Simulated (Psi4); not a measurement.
# KI (Potassium Iodide): PBE/def2-TZVPPD (core potential)

Aim: the vertical singlet–triplet gap of KI (Potassium Iodide) at PBE/def2-TZVPPD (core potential), from 2 runs. 

The calculation is run with Psi4 1.11.

9 further runs of the same task are left out: 8 that didn't finish, 1 set aside as unsound or not needed.

### Step 1. The molecule

The species is KI (2 atoms), meant as a singlet with charge 0. As SMILES, `[K][I]`. The bond length is the measured one.

Bond lengths: K1–I2 3.048 Å.

### Step 2. Energy and gradient at PBE/def2-TZVPPD (core potential)

Contents of ik.xyz:

```xyz
2
IK
K      0.000000     0.000000     0.000000
I      0.000000     0.000000     3.047844
```

Contents of calc.py:

```python
import psi4

psi4.set_memory(1600000000)
psi4.set_num_threads(1)
psi4.core.set_output_file('psi4.out', False)

with open('ik.xyz') as f:
    atoms = ''.join(f.readlines()[2:])
molecule = psi4.geometry('0 1\n' + atoms + 'symmetry c1')

psi4.set_options({
    'basis': 'def2-TZVPPD',
    'puream': True,
    'e_convergence': 1e-09,
    'd_convergence': 1e-08,
    'scf_type': 'pk',
    'dft_radial_points': 99,
    'dft_spherical_points': 590,
})

e_tot = psi4.gradient("pbe", molecule=molecule)
print('gradient / Eh bohr^-1')
print(e_tot.np.round(6))
```

Run with:

```bash
python calc.py
```

psi4.out (excerpt; [...] marks lines left out):

```text
[...]
    !!!  WARNING: ECP capability is in beta. Please check occupations closely.  !!!
[...]
  Running in c1 symmetry.
[...]
  Nuclear repulsion =   82.471141918106710
[...]
  Multiplicity = 1
[...]
  Nalpha       = 22
  Nbeta        = 22
[...]
    Number of basis functions: 95
[...]
   @RKS iter   1:  -896.80497264083147   -1.52577e+00   1.22691e-02 ADIIS/DIIS
[...]
   @RKS iter  13:  -897.48140818729337   -4.66116e-12   1.14323e-09 DIIS
[...]
    Orbital Energies [Eh]
    ---------------------
    Doubly Occupied:
       1A   -128.839456     2A    -12.902431     3A    -10.310610
       4A    -10.310610     5A    -10.310199     6A     -6.512621
       7A     -4.573478     8A     -4.572300     9A     -4.572300
      10A     -1.711590    11A     -1.711043    12A     -1.711043
      13A     -1.709963    14A     -1.709960    15A     -1.306161
      16A     -0.712327    17A     -0.712327    18A     -0.709831
      19A     -0.533329    20A     -0.178098    21A     -0.165624
      22A     -0.165624
[...]
  @RKS Final Energy:  -897.48140818729337
   => Energetics <=
    Nuclear Repulsion Energy =             82.4711419181067100
    One-Electron Energy =               -1509.0426699565180115
    Two-Electron Energy =                 584.6058801928113553
    DFT Exchange-Correlation Energy =     -55.5157603416934009
    Empirical Dispersion Energy =           0.0000000000000000
    VV10 Nonlocal Energy =                  0.0000000000000000
    Total Energy =                       -897.4814081872933684
[...]
 Multipole Moments:
 ------------------------------------------------------------------------------------
     Multipole            Electronic (a.u.)      Nuclear  (a.u.)        Total (a.u.)
 ------------------------------------------------------------------------------------
 L = 1.  Multiply by 2.5417464519 to convert [e a0] to [Debye]
 Dipole X            :         -0.0000000            0.0000000           -0.0000000
 Dipole Y            :          0.0000000            0.0000000            0.0000000
 Dipole Z            :         45.7396780          -49.9014529           -4.1617749
 Magnitude           :                                                    4.1617749
[...]
  -Total Gradient:
     Atom            X                  Y                   Z
    ------   -----------------  -----------------  -----------------
       1       -0.000000000031     0.000000000046     0.002309161150
       2        0.000000000031    -0.000000000046    -0.002326561996
[...]
```

On the terminal:

```text
gradient / Eh bohr^-1
[[-0.        0.        0.002309]
 [ 0.       -0.       -0.002327]]
```

Run time: 15 s. Hardware: 1 thread of AMD EPYC 7R43 (Zen 3), shared host; peak memory 0.61 GiB.

### Step 3. The triplet: a single-point energy at UPBE/def2-TZVPPD (core potential)

Contents of job.json:

```json
{
  "schema_name": "qcschema_input",
  "schema_version": 1,
  "molecule": {
    "schema_name": "qcschema_molecule",
    "schema_version": 2,
    "symbols": ["K", "I"],
    "geometry": [0.0, 0.0, 0.0, 0.0, 0.0, 5.75959043],
    "molecular_charge": 0,
    "molecular_multiplicity": 3,
    "fix_symmetry": "c1"
  },
  "driver": "energy",
  "model": {
    "method": "pbe",
    "basis": "def2-TZVPPD"
  },
  "keywords": {
    "reference": "uks",
    "puream": true,
    "e_convergence": 1e-09,
    "d_convergence": 1e-08,
    "scf_type": "pk",
    "dft_radial_points": 99,
    "dft_spherical_points": 590,
    "maxiter": 100
  }
}
```

Run with:

```bash
psi4 --qcschema job.json -n 1 --memory 1600MB
```

stdout (excerpt; [...] marks lines left out):

```text
[...]
    !!!  WARNING: ECP capability is in beta. Please check occupations closely.  !!!
[...]
  Running in c1 symmetry.
[...]
  Nuclear repulsion =   82.471141962780152
[...]
  Multiplicity = 3
[...]
  Nalpha       = 23
  Nbeta        = 21
[...]
    Number of basis functions: 95
[...]
   @UKS iter   1:  -896.62000347892888   -1.31663e+00   1.13958e-02 ADIIS/DIIS
[...]
   @UKS iter  20:  -897.34365166519433   -2.27374e-13   8.55162e-09 DIIS
[...]
   @S^2 Observed:                2.002297100E+00
[...]
    Orbital Energies [Eh]
    ---------------------
    Alpha Occupied:
       1A   -128.811834     2A    -12.875578     3A    -10.283717
       4A    -10.283625     5A    -10.283286     6A     -6.668141
       7A     -4.741122     8A     -4.722012     9A     -4.721580
      10A     -1.877680    11A     -1.872504    12A     -1.871975
      13A     -1.856239    14A     -1.856122    15A     -1.281527
      16A     -0.703030    17A     -0.687167    18A     -0.686749
      19A     -0.673945    20A     -0.329181    21A     -0.296611
      22A     -0.289457    23A     -0.083890
    Alpha Virtual:
      24A     -0.038441    25A     -0.034531    26A     -0.034505
[...]
  @UKS Final Energy:  -897.34365166519433
   => Energetics <=
    Nuclear Repulsion Energy =             82.4711419627801519
    One-Electron Energy =               -1505.7176814962945173
    Two-Electron Energy =                 581.3091893180176157
    DFT Exchange-Correlation Energy =     -55.4063014496975654
    Empirical Dispersion Energy =           0.0000000000000000
    VV10 Nonlocal Energy =                  0.0000000000000000
    Total Energy =                       -897.3436516651943293
[...]
 Multipole Moments:
 ------------------------------------------------------------------------------------
     Multipole            Electronic (a.u.)      Nuclear  (a.u.)        Total (a.u.)
 ------------------------------------------------------------------------------------
 L = 1.  Multiply by 2.5417464519 to convert [e a0] to [Debye]
 Dipole X            :         -0.0000003            0.0000000           -0.0000003
 Dipole Y            :          0.0000001            0.0000000            0.0000001
 Dipole Z            :         50.7625766          -49.9014528            0.8611238
 Magnitude           :                                                    0.8611238
[...]
```

The result, in JSON:

```text
{
 "driver": "energy",
 "model": {
  "method": "pbe",
  "basis": "def2-TZVPPD"
 },
 "success": true,
 "return_result": -897.3436516651943,
 "properties": {
  "calcinfo_nbasis": 95,
  "calcinfo_nmo": 95,
  "calcinfo_nalpha": 23,
  "calcinfo_nbeta": 21,
  "calcinfo_natom": 2,
  "nuclear_repulsion_energy": 82.47114196278015,
  "return_energy": -897.3436516651943,
  "scf_one_electron_energy": -1505.7176814962945,
  "scf_two_electron_energy": 581.3091893180176,
  "scf_xc_energy": -55.406301449697565,
  "scf_dipole_moment": [-3.1349063202645506e-07, 1.4635074556087328e-07, 0.8611237943157874],
  "scf_total_energy": -897.3436516651943,
  "scf_iterations": 20
 }
}
```

Wall time 14 s (1 thread of AMD EPYC 7R43 (Zen 3), shared host); peak memory 0.61 GiB.

### Step 4. What came out

Level: PBE/def2-TZVPPD (core potential).

```
                                        quantity          value
                           singlet: total energy  -897.48141 Eh
                          singlet: dipole moment        10.58 D
                            singlet: HOMO energy       -4.51 eV
                            singlet: LUMO energy       -2.02 eV
                          singlet: HOMO–LUMO gap        2.49 eV
               singlet: largest force on an atom     0.120 eV/Å
                           triplet: total energy  -897.34365 Eh
                          triplet: dipole moment         2.19 D
     triplet: HOMO energy (highest over α and β)       -2.28 eV
                                   triplet: ⟨S²⟩          2.002
vertical energy of the triplet above the singlet       3.749 eV
```

In words: At this shape the triplet lies 3.75 eV (86 kcal/mol) above the singlet.
